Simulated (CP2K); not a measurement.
# UMP2/pob-DZVP (ngrids 4) run of CH3F2Si (SMILES C[Si](F)F)

What is the vertical ionisation energy of CH3F2Si at UMP2/pob-DZVP (ngrids 4)? 

Program for the calculation: CP2K 2026.2.

## (1) The system as given

CH3F2Si: 7 atoms, total charge 0, spin state doublet. As SMILES, `C[Si](F)F`. The shape is that of a PBE0-D4/def2-TZVP optimisation.

Bond lengths: C1–Si2 1.860 Å, Si2–F3 1.598 Å, Si2–F4 1.598 Å, C1–H5 1.091 Å, C1–H6 1.091 Å, C1–H7 1.094 Å. Angles: C1–Si2–F3 108.7°, C1–Si2–F4 108.7°, F3–Si2–F4 106.1°, Si2–C1–H5 110.5°, Si2–C1–H6 110.5°, Si2–C1–H7 108.7°, H5–C1–H6 109.0°, H5–C1–H7 109.0°, H6–C1–H7 109.0°.

## (2) The energy at UMP2/pob-DZVP (ngrids 4)

molecule.xyz reads:

```xyz
7

C     -0.274200     0.729000    -0.218000
Si     0.785100    -0.790400    -0.045500
F      1.077400    -1.037600     1.505800
F     -0.050900    -2.056800    -0.546000
H     -0.539200     0.893800    -1.263500
H      0.252700     1.607700     0.157300
H     -1.189800     0.586300     0.364200
```

qs.inp reads:

```
&GLOBAL
    PROJECT qs
    RUN_TYPE ENERGY
    PRINT_LEVEL MEDIUM
&END
&FORCE_EVAL
    METHOD Quickstep
    &DFT
        BASIS_SET_FILE_NAME BASIS_pob
        POTENTIAL_FILE_NAME POTENTIAL
        MULTIPLICITY 2
        UKS T
        &QS
            METHOD GAPW
            EPS_DEFAULT 1.0E-10
        &END
        &MGRID
            CUTOFF 320
            REL_CUTOFF 60
            NGRIDS 4
        &END
        &POISSON
            PERIODIC NONE
            POISSON_SOLVER MULTIPOLE
        &END
        &SCF
            SCF_GUESS ATOMIC
            EPS_SCF 1.0E-07
            MAX_SCF 60
            ADDED_MOS 3
            &DIAGONALIZATION
                ALGORITHM STANDARD
            &END
            &MIXING
                METHOD DIRECT_P_MIXING
                ALPHA 0.4
            &END
        &END
        &XC
            &XC_FUNCTIONAL NONE
            &END
            &HF
                FRACTION 1
                &SCREENING
                    EPS_SCHWARZ 1.0E-09
                &END
                &MEMORY
                    MAX_MEMORY 1050
                &END
            &END
            &WF_CORRELATION
                &MP2
                    METHOD DIRECT_CANONICAL
                &END
                MEMORY 900
            &END
        &END
        &PRINT
            &MOMENTS
                PERIODIC F
                REFERENCE COM
                MAX_MOMENT 1
            &END
            &MO ON
                ENERGIES T
                OCCUPATION_NUMBERS T
                NDIGITS 6
                &EACH
                    QS_SCF 0
                &END
                ADD_LAST NUMERIC
            &END
            &HIRSHFELD OFF
            &END
        &END
    &END
    &SUBSYS
        &CELL
            ABC 9.3 10.7 9.8
            PERIODIC NONE
        &END
        &TOPOLOGY
            COORD_FILE_NAME molecule.xyz
            COORD_FILE_FORMAT XYZ
            &CENTER_COORDINATES
            &END
        &END
        &KIND C
            BASIS_SET pob-DZVP
            POTENTIAL ALL
        &END
        &KIND Si
            BASIS_SET pob-DZVP
            POTENTIAL ALL
        &END
        &KIND F
            BASIS_SET pob-DZVP
            POTENTIAL ALL
        &END
        &KIND H
            BASIS_SET pob-DZVP
            POTENTIAL ALL
        &END
    &END
&END
```

Run with:

```sh
$ OMP_NUM_THREADS=1 cp2k.psmp -i qs.inp > qs.out 2>&1
```

Standard output, shortened:

```text
CP2K| version string:                                       CP2K version 2026.2
[...]
 GLOBAL| Method name                                                        CP2K
[...]
 GLOBAL| Run type                                                         ENERGY
[...]
 DFT| Spin unrestricted (spin-polarized) Kohn-Sham calculation               UKS
 DFT| Multiplicity                                                             2
[...]
 DFT| Charge                                                                   0
[...]
 QS| Method:                                                                GAPW
[...]
 QS| Density cutoff [a.u.]:                                                160.0
[...]
 QS| Relative density cutoff [a.u.]:                                        30.0
[...]
                             - Atoms:                                          7
[...]
                             - Spherical basis functions:                     75
[...]
 Number of electrons:                                                         21
[...]
     1 P_Mix/Diag. 0.40E+00    2.6     0.63763274      -527.5475106835 -5.28E+02
[...]
    21 DIIS/Diag.  0.23E-06    0.6     0.00000009      -527.2080291200 -6.82E-13
  *** SCF run converged in    21 steps ***
[...]
  Overlap energy of the core charge distribution:               0.00000256473861
  Self energy of the core charge distribution:               -368.13135510998330
  Core Hamiltonian energy:                                   -176.53042485409969
  Hartree energy:                                              78.21953399519172
  Exchange-correlation energy:                                  0.00000000000000
  Hartree-Fock Exchange energy:                               -46.86859442578969
[...]
  Ideal and single determinant S**2 :                    0.750000       0.752945
[...]
                     Mulliken Population Analysis
 #  Atom  Element  Kind  Atomic population (alpha,beta) Net charge  Spin moment
       1     C        1         3.261782     3.149774    -0.411556     0.112008
       2     Si       2         6.889522     6.037771     1.072706     0.851751
       3     F        3         4.770725     4.748324    -0.519049     0.022401
       4     F        3         4.770852     4.748493    -0.519345     0.022359
       5     H        4         0.434864     0.445052     0.120084    -0.010187
       6     H        4         0.435409     0.445698     0.118893    -0.010290
       7     H        4         0.436846     0.424888     0.138266     0.011958
 # Total charge and spin       21.000000    20.000000    -0.000000     1.000000
[...]
  Dipole moment [Debye]
    X=  0.3284289E+00 Y=  0.2395939E+01 Z= -0.1377183E+01  Total=      2.7829885
[...]
 ENERGY| Total FORCE_EVAL ( QS ) energy [hartree]           -527.816119210319130
[...]
```

Wall time 21 s (1 thread of Arm Neoverse V2, shared host); peak memory 0.63 GiB.

## (3) The singlet cation at the same level

molecule.xyz is that of step 2.

molecule.inp reads:

```
&GLOBAL
  PROJECT_NAME molecule
  RUN_TYPE ENERGY
  PRINT_LEVEL MEDIUM
&END GLOBAL

&FORCE_EVAL
  METHOD QS
  &DFT
    BASIS_SET_FILE_NAME BASIS_pob
    POTENTIAL_FILE_NAME POTENTIAL
    CHARGE 1
    &QS
      METHOD GAPW
      EPS_DEFAULT 1.0E-10
    &END QS
    &MGRID
      CUTOFF 320
      REL_CUTOFF 60
      NGRIDS 4
    &END MGRID
    # isolated system
    &POISSON
      PERIODIC NONE
      POISSON_SOLVER MULTIPOLE
    &END POISSON
    # SCF settings
    &SCF
      SCF_GUESS ATOMIC
      EPS_SCF 1.0E-07
      MAX_SCF 100
      ADDED_MOS 5
      &DIAGONALIZATION
        ALGORITHM STANDARD
      &END DIAGONALIZATION
      &MIXING
        METHOD DIRECT_P_MIXING
        ALPHA 0.4
      &END MIXING
    &END SCF
    # exchange and correlation
    &XC
      &XC_FUNCTIONAL NONE
      &END XC_FUNCTIONAL
      # exact exchange
      &HF
        FRACTION 1
        &SCREENING
          EPS_SCHWARZ 1.0E-09
        &END SCREENING
        &MEMORY
          MAX_MEMORY 1050
        &END MEMORY
      &END HF
      &WF_CORRELATION
        &MP2
          METHOD DIRECT_CANONICAL
        &END MP2
        MEMORY 900
      &END WF_CORRELATION
    &END XC
    &PRINT
      &MOMENTS
        PERIODIC F
        REFERENCE COM
        MAX_MOMENT 1
      &END MOMENTS
      &MO ON
        ENERGIES T
        OCCUPATION_NUMBERS T
        NDIGITS 6
        &EACH
          QS_SCF 0
        &END EACH
        ADD_LAST NUMERIC
      &END MO
      &HIRSHFELD OFF
      &END HIRSHFELD
    &END PRINT
  &END DFT
  # structure
  &SUBSYS
    # box in angstrom
    &CELL
      ABC 9.3 10.7 9.8
      PERIODIC NONE
    &END CELL
    &TOPOLOGY
      COORD_FILE_NAME molecule.xyz
      COORD_FILE_FORMAT XYZ
      &CENTER_COORDINATES
      &END CENTER_COORDINATES
    &END TOPOLOGY
    &KIND C
      BASIS_SET pob-DZVP
      POTENTIAL ALL
    &END KIND
    &KIND Si
      BASIS_SET pob-DZVP
      POTENTIAL ALL
    &END KIND
    &KIND F
      BASIS_SET pob-DZVP
      POTENTIAL ALL
    &END KIND
    &KIND H
      BASIS_SET pob-DZVP
      POTENTIAL ALL
    &END KIND
  &END SUBSYS
&END FORCE_EVAL
```

Run with:

```sh
$ OMP_NUM_THREADS=1 cp2k.psmp -i molecule.inp > molecule.out 2>&1
```

Standard output, shortened:

```text
CP2K| version string:                                       CP2K version 2026.2
[...]
 GLOBAL| Method name                                                        CP2K
[...]
 GLOBAL| Run type                                                         ENERGY
[...]
 DFT| Spin restricted Kohn-Sham (RKS) calculation                            RKS
 DFT| Multiplicity                                                             1
[...]
 DFT| Charge                                                                   1
[...]
 QS| Method:                                                                GAPW
[...]
 QS| Density cutoff [a.u.]:                                                160.0
[...]
 QS| Relative density cutoff [a.u.]:                                        30.0
[...]
                             - Atoms:                                          7
[...]
                             - Spherical basis functions:                     75
[...]
 Number of electrons:                                                         40
[...]
     1 P_Mix/Diag. 0.40E+00    2.5     1.19726324      -519.3445100431 -5.19E+02
[...]
    19 DIIS/Diag.  0.14E-06    0.4     0.00000007      -526.8774250481  5.68E-13
  *** SCF run converged in    19 steps ***
[...]
  Overlap energy of the core charge distribution:               0.00000256473861
  Self energy of the core charge distribution:               -368.13135510998330
  Core Hamiltonian energy:                                   -177.14959260928271
  Hartree energy:                                              78.88480288823310
  Exchange-correlation energy:                                  0.00000000000000
  Hartree-Fock Exchange energy:                               -46.46834836009741
[...]
  Dipole moment [Debye]
    X=  0.1769982E+01 Y=  0.4152891E+01 Z= -0.3029552E+01  Total=      5.4366830
[...]
 ENERGY| Total FORCE_EVAL ( QS ) energy [hartree]           -527.497763309862876
[...]
```

Wall time 12 s (1 thread of Arm Neoverse V2, shared host); peak memory 0.6 GiB.

## (4) What came out

At UMP2/pob-DZVP (ngrids 4):

```
                                                                   quantity          value
                                              doublet CH3F2Si: total energy  -527.81612 Eh
   doublet CH3F2Si: dipole moment (of the density that the program reports)         2.78 D
doublet CH3F2Si: HOMO energy (Hartree–Fock orbitals) (highest over α and β)       -9.93 eV
 doublet CH3F2Si: LUMO energy (Hartree–Fock orbitals) (lowest over α and β)        2.32 eV
                                        doublet CH3F2Si: correlation energy     -608.1 mEh
                         doublet CH3F2Si: ⟨S²⟩ of the reference determinant          0.753
                                               singlet cation: total energy  -527.49776 Eh
                        singlet cation: HOMO energy (Hartree–Fock orbitals)      -20.93 eV
                        singlet cation: LUMO energy (Hartree–Fock orbitals)       -7.94 eV
                      singlet cation: HOMO–LUMO gap (Hartree–Fock orbitals)       12.99 eV
                                         singlet cation: correlation energy     -620.3 mEh
                         vertical ionisation energy (to the singlet cation)       8.663 eV
```

The vertical ionisation energy comes to 8.66 eV (836 kJ/mol).
